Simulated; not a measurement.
Predict the output of the script below (unnamed code's Python interface).

The script, `scan_ch5clnsi.py`:
```python
import dft as az
import numpy as np

GEOMETRY = '''
C     0.39240    0.84310   -0.84090
N     0.54670   -0.14670    0.15090
Si   -0.54080   -0.45280    1.43940
Cl   -2.13750   -1.27270    0.67150
H    -0.55130    0.68940   -1.46890
H     0.25930    1.89620   -0.39770
H     1.22810    0.91610   -1.52920
H     0.75250   -1.01220   -0.33120
H     0.13910   -1.50660    2.28900
'''


def main() -> None:
    geometry = az.Crystal.molecule()
    for line in GEOMETRY.strip().splitlines():
        symbol, *xyz = line.split()
        geometry = geometry.atom(symbol, [float(v) for v in xyz])

    symbols = [site.symbol for site in geometry.cartesian_sites]
    start = np.array([site.position_ang for site in geometry.cartesian_sites])
    axis = (start[0] - start[1]) / np.linalg.norm(start[0] - start[1])
    moving = [0, 4, 5, 6]
    lengths, energies = [1.241, 1.297, 1.353, 1.41, 1.466, 1.522, 1.579, 1.663], []
    for length in lengths:
        xyz = start.copy()
        xyz[moving] += (length - np.linalg.norm(start[0] - start[1])) * axis
        point = az.Crystal.molecule()
        for symbol, place in zip(symbols, xyz):
            point = point.atom(symbol, place.tolist())
        calc = point.calculation().basis(gaussian='def2-SVP').correlation('mp2').spin('collinear', total=1)
        r = calc.run(threads=1).report
        energies.append(r['free_energy_ev'])
        print(f'r = {length:6.3f} A  E = {energies[-1]:.5f} eV  <S^2> = {abs(r["mean_field"]["state"]["spin_squared"]):.3f}')

    fit = np.polynomial.Polynomial.fit(lengths, np.array(energies) - min(energies), 4).convert()
    roots = [r.real for r in fit.deriv().roots() if abs(r.imag) < 1e-9 and fit.deriv(2)(r.real) > 0]
    r_e = min(roots, key=lambda r: abs(r - lengths[int(np.argmin(energies))]))
    print(f'minimum of the fit at {r_e:.4f} A, force constant {fit.deriv(2)(r_e):.2f} eV/A^2')


if __name__ == '__main__':
    main()
```

```console
$ python scan_ch5clnsi.py
r =  1.241 A  E = -22962.19847 eV  <S^2> = 0.753
r =  1.297 A  E = -22962.81991 eV  <S^2> = 0.753
r =  1.353 A  E = -22963.18423 eV  <S^2> = 0.753
r =  1.410 A  E = -22963.35761 eV  <S^2> = 0.753
r =  1.466 A  E = -22963.38402 eV  <S^2> = 0.753
r =  1.522 A  E = -22963.30577 eV  <S^2> = 0.753
r =  1.579 A  E = -22963.14840 eV  <S^2> = 0.753
r =  1.663 A  E = -22962.82072 eV  <S^2> = 0.753
minimum of the fit at 1.4492 A, force constant 36.28 eV/A^2
```

Total energies depend on the basis set; only differences at equal settings carry meaning. The rest of the molecule is held rigid at a force-field or estimated start geometry, and the basis set is modest; single-reference methods fail as a bond breaks. The species is open-shell (spin multiplicity 2). S² is that of the Hartree-Fock reference. The whole script took 14 s on 1 thread of Arm Neoverse V1, on a shared host, peak memory 0.26 GiB.
